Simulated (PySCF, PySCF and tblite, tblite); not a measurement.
# C5H7NO: telling isomers apart by computed NMR, part 4 of 4

PySCF and tblite. Atoms count from 0. The steps go on from the part before.

## 19. Shieldings, isomer B, conformer 2: PBE0/ANO-RCC-VDZP

What the job is given:

```
{"job": {"xc": "PBE0", "basis": "ANO-RCC-VDZP", "kind": "nmr", "pop": false}, "charge": 0, "multiplicity": 1}
C      1.878597    -0.718804    -1.003598
O      0.655131    -0.046039    -1.240276
C      0.143396     0.652875    -0.156110
C     -0.603940    -0.094439     0.904130
C     -1.355125     0.782077    -0.075219
C     -2.181740     0.149525    -1.062775
N     -2.864402    -0.354410    -1.836589
H      2.137988    -1.228507    -1.932396
H      2.676523    -0.011168    -0.741233
H      1.777635    -1.457485    -0.198057
H      0.731522     1.523452     0.145767
H     -0.536959     0.240935     1.930973
H     -0.713033    -1.163870     0.778159
H     -1.746270     1.725384     0.296520
```

The program printed:

```text
coarse grid: 11920 points
cycle   1  E = -324.2908763474  dE =  1.086e+00  |g| = 6.158e-01  |ddm| = 5.273e+00
cycle   2  E = -324.0989061094  dE =  1.920e-01  |g| = 1.141e+00  |ddm| = 1.705e+00
cycle   3  E = -324.3692692037  dE = -2.704e-01  |g| = 1.802e-01  |ddm| = 1.106e+00
cycle   4  E = -324.3753356714  dE = -6.066e-03  |g| = 7.798e-02  |ddm| = 2.152e-01
cycle   5  E = -324.3765237211  dE = -1.188e-03  |g| = 1.805e-02  |ddm| = 7.209e-02
cycle   6  E = -324.3765934381  dE = -6.972e-05  |g| = 4.264e-03  |ddm| = 1.786e-02
cycle   7  E = -324.3765974241  dE = -3.986e-06  |g| = 9.311e-04  |ddm| = 4.462e-03
final grid: 115848 points
cycle   8  E = -324.3700367581  dE = -3.117e-05  |g| = 1.009e-02  |ddm| = 4.070e-02
cycle   9  E = -324.3700162411  dE =  2.052e-05  |g| = 1.460e-02  |ddm| = 1.869e-02
cycle  10  E = -324.3700578219  dE = -4.158e-05  |g| = 1.393e-03  |ddm| = 1.181e-02
cycle  11  E = -324.3700582763  dE = -4.544e-07  |g| = 2.010e-04  |ddm| = 1.664e-03
cycle  12  E = -324.3700582793  dE = -3.007e-09  |g| = 1.663e-04  |ddm| = 2.871e-04
cycle  13  E = -324.3700582848  dE = -5.495e-09  |g| = 5.463e-05  |ddm| = 1.690e-04
cycle  14  E = -324.3700582855  dE = -6.549e-10  |g| = 8.883e-06  |ddm| = 5.308e-05
converged SCF energy = -324.3700582855

GIAO shielding tensors (ppm)
atom      isotropic    diamagn.    paramagn.     s11        s22        s33       span
  0 C      131.431     239.168    -107.737    101.383    105.073    187.837     86.454
  1 O      306.622     389.487     -82.865    272.437    293.609    353.819     81.382
  2 C      131.416     244.063    -112.647     86.315    110.917    197.016    110.702
  3 C      176.315     247.791     -71.475    147.575    172.003    209.369     61.794
  4 C      184.723     249.618     -64.896    154.923    175.615    223.630     68.708
  5 C       74.566     258.272    -183.705    -38.574    -28.592    290.866    329.439
  6 N      -10.300     335.625    -345.925   -186.264   -160.793    316.156    502.420
  7 H       27.851      29.186      -1.335     24.009     25.347     34.197     10.188
  8 H       28.271      29.317      -1.046     24.555     25.683     34.575     10.020
  9 H       28.381      30.737      -2.357     24.338     26.743     34.061      9.722
 10 H       28.272      31.997      -3.725     22.718     26.939     35.158     12.440
 11 H       30.860      31.909      -1.050     25.576     26.174     40.828     15.252
 12 H       30.700      33.024      -2.324     27.123     27.565     37.410     10.287
 13 H       30.230      29.947       0.283     23.140     27.235     40.315     17.175
```

Wall time 24 s (1 thread of Arm Neoverse V1, shared host); peak memory 0.76 GiB.

This run: HOMO -7.82 eV, LUMO 0.06 eV; dipole 5.32 D.

## 20. Boltzmann average, isomer B: properties at PBE0/ANO-RCC-VDZP

What the job is given:

```
{"job": {"study": "conf", "smiles": "CO[C@@H]1C[C@@H]1C#N", "search": {"seed": 3335, "n_embed": 60, "ff_keep": 14, "window": 2.5, "nmax": 6, "temps": [250, 298.15, 350], "t_ref": 298.15, "order": 0.001}, "level": {"nmr": {"xc": "PBE0", "basis": "ANO-RCC-VDZP"}, "alter": {"geometry": "GFN1-xTB"}, "change": "PBE0/ANO-RCC-VDZP; GFN1-xTB geometries"}, "kind": "conf"}, "charge": 0, "multiplicity": 1}
C      1.795719    -0.884432    -0.342559
O      0.934347    -0.205890     0.556171
C      0.160224     0.801154     0.007580
C     -1.198397     0.981155     0.583560
C     -1.061729     0.437932    -0.822456
C     -1.378474    -0.936376    -1.068710
N     -1.636772    -2.036433    -1.278891
H      1.224616    -1.389908    -1.130948
H      2.511631    -0.192243    -0.805134
H      2.336842    -1.626164     0.246231
H      0.716159     1.682342    -0.322232
H     -1.591865     1.982681     0.699916
H     -1.500529     0.277488     1.348564
H     -1.312450     1.108222    -1.640074
```

The program printed:

```text
conformer  sym    E(xTB)   E(DFT)   G(298.15 K)  weight  dipole/D
    1     C1      0.000    0.000    0.000   0.9000    4.065
    2     C1      1.384    1.439    1.302   0.1000    5.322

mean shielding (ppm) by class
class atoms           250 K   298.15 K      350 K
  0 C  0            132.133    132.108    132.082
  1 O  1            306.343    306.353    306.363
  2 C  2            131.198    131.205    131.213
  3 C  3             174.09    174.169     174.25
  4 C  4            186.638    186.571      186.5
  5 C  5             72.452     72.527     72.605
  6 N  6            -10.303    -10.303    -10.303
  7 H  7,8,9         27.998     28.004      28.01
  8 H  10            28.231     28.233     28.234
  9 H  11             30.68     30.686     30.693
 10 H  12            30.429     30.439     30.449
 11 H  13            30.475     30.466     30.457
```

Run time: 48 s. Hardware: 1 thread of Arm Neoverse V1, shared host. This counts the runs that the step sums up.

Against the first level, at 298 K (shieldings, ppm; largest changes first):

```csv
atoms,KT2/pcSseg-1 in tetrahydrofuran,PBE0/ANO-RCC-VDZP,change
N6,8.1,-10.3,-18.5
O1,288.7,306.4,+17.7
C2,121.7,131.2,+9.5
C0,124.6,132.1,+7.5
C3,168.0,174.2,+6.2
C4,181.0,186.6,+5.6
C5,69.0,72.5,+3.5
H11,30.28,30.69,+0.41
H13,30.07,30.47,+0.40
H10,27.89,28.23,+0.35
```

Weights: from PBE0/def2-SVP in tetrahydrofuran energies 1: 82 %, 2: 18 %; from PBE0/ANO-RCC-VDZP energies 1: 90 %, 2: 10 % (with a dispersion term where the level has one and the same thermal terms, so they don't follow from the SCF energies alone). Times: 71 s and 48 s.

## 21. The test of assignment

What the job is given:

```
{"job": {"study": "set", "relation": "diastereomers", "members": [{"smiles": "[CH3:1][O:2][C@H:3]1[CH2:4][C@@H:5]1[C:6]#[N:7]"}, {"smiles": "[CH3:1][O:2][C@@H:3]1[CH2:4][C@@H:5]1[C:6]#[N:7]"}], "charge": 0, "search": {"seed": 3335, "n_embed": 60, "ff_keep": 14, "window": 2.5, "nmax": 6, "temps": [250, 298.15, 350], "t_ref": 298.15, "order": 0.001}, "level": {"nmr": {"xc": "KT2", "basis": "pcSseg-1", "solvent": "tetrahydrofuran"}, "sp": {"xc": "PBE0", "basis": "def2-SVP", "solvent": "tetrahydrofuran"}, "j": {"xc": "B3LYP", "basis": {"default": "6-31G*", "H": "pcJ-1"}, "nuclei": ["H", "F", "P", "Si", "B"]}}, "dp4": {"C": [1.5, 10], "H": [0.2, 10]}, "second_levels": [{"nmr": {"xc": "PBE0", "basis": "ANO-RCC-VDZP"}, "wide": true, "alter": {"geometry": "GFN1-xTB"}, "change": "PBE0/ANO-RCC-VDZP; GFN1-xTB geometries"}], "kind": "set"}, "charge": 0, "multiplicity": 1}
C      2.167456     0.014769     0.099476
O      1.103812    -0.906867    -0.007210
C     -0.066687    -0.344168    -0.480108
C     -1.347825    -1.035283    -0.177650
C     -1.039122     0.271290     0.521658
C     -1.739813     1.446757     0.157376
N     -2.289613     2.403266    -0.150761
H      2.402267     0.458761    -0.874493
H      1.930381     0.817840     0.806126
H      3.025221    -0.548151     0.460164
H      0.033599     0.169256    -1.436409
H     -1.298605    -1.928694     0.424394
H     -2.118550    -1.038520    -0.933032
H     -0.763199     0.219273     1.568304
```

The program printed:

```text
isomer  G rel   conformers  SMILES
A     0.000      2   CO[C@H]1C[C@@H]1C#N
B     0.214      2   CO[C@@H]1C[C@@H]1C#N

signals of isomer B at the second level: probabilities [0.01117, 0.98883]
```

Hardware: 1 thread of Arm Neoverse V1, shared host.

The 2 candidates (diastereomers), with energies and dipoles from their ensembles above, at 298 K; shieldings at KT2/pcSseg-1 in tetrahydrofuran:

```csv
isomer,SMILES,conformers,ΔE,ΔG,μ rms (D)
A,CO[C@H]1C[C@@H]1C#N,2,0.00,0.00,4.25
B,CO[C@@H]1C[C@@H]1C#N,2,0.08,0.21,5.38
```

Energies in kcal/mol.

The signals of isomer B, computed at a second level (PBE0/ANO-RCC-VDZP on GFN1-xTB geometries), stand in for a spectrum. The test takes 5 C values, 5 H values (hydrogens on carbon alone). Each candidate's shieldings are matched to them by assigned atoms (like hydrogens of one group may swap) by a straight-line fit, or by a shift alone where signals are few or close (slope 1; a small slope inflates the errors), and the errors are weighed by Student-t tails (C: width 1.5 ppm, H: width 0.2 ppm).

```csv
candidate,C slope,C mean error,C largest,H slope,H mean error,H largest,P(C),P(H),P(all)
A,1.00,2.5,5.4,0.97,0.08,0.11,1.5,43.2,1.1
B,0.99,1.8,3.2,1.00,0.07,0.13,98.5,56.8,98.9
```

Errors in ppm, probabilities in per cent.

## 22. Summary of results

The summary covers parts 1 to 4.

| quantity | value |
| --- | --- |
| conformers, isomer A | 2; the first in weight is no. 1 (C1), 86 % at 298 K |
| root-mean-square dipole, isomer A | 4.25 D |
| averaged ¹³C shifts, isomer A (KT2/pcSseg-1 in tetrahydrofuran) | 118.2, 67.6, 62.2, 17.6, 4.5 ppm |
| averaged ¹H shifts, isomer A (KT2/pcSseg-1 in tetrahydrofuran) | 3.76, 3.72, 1.54, 1.38, 1.25 ppm |
| conformers, isomer B | 2; the first in weight is no. 1 (C1), 82 % at 298 K |
| root-mean-square dipole, isomer B | 5.38 D |
| averaged ¹³C shifts, isomer B (KT2/pcSseg-1 in tetrahydrofuran) | 117.3, 64.6, 61.7, 18.3, 5.3 ppm |
| averaged ¹H shifts, isomer B (KT2/pcSseg-1 in tetrahydrofuran) | 3.86, 3.72, 1.54, 1.32, 1.23 ppm |
| lowest in free energy | A, B, within 0.5 kcal/mol of one another |
| signals of B (PBE0/ANO-RCC-VDZP on GFN1-xTB geometries) | best fit B, 99 % |

**Reading.** Conformer 1 leads for isomer A with 86 % at 298 K, and its share goes from 90 % at 250 K to 83 % at 350 K. Among conformers of isomer A over 5 %, H12 differs by 0.21 ppm, while the average moves by 0.01 ppm from 250 to 350 K. Conformer 1 leads for isomer B with 82 % at 298 K, and its share goes from 86 % at 250 K to 78 % at 350 K. Among conformers of isomer B over 5 %, H13 differs by 0.24 ppm, while the average moves by 0.02 ppm from 250 to 350 K. Going from KT2/pcSseg-1 in tetrahydrofuran to PBE0/ANO-RCC-VDZP moves N6 of isomer B most, by 18.5 ppm of raw shielding (the geometries differ too); the energies behind both averages, dispersion terms included where typed, rank the same conformer first. The test names the right isomer, B, with 99 %. The stand-in spectrum is computed, so it shares conformers and some errors with the candidates; a measured one would test harder.
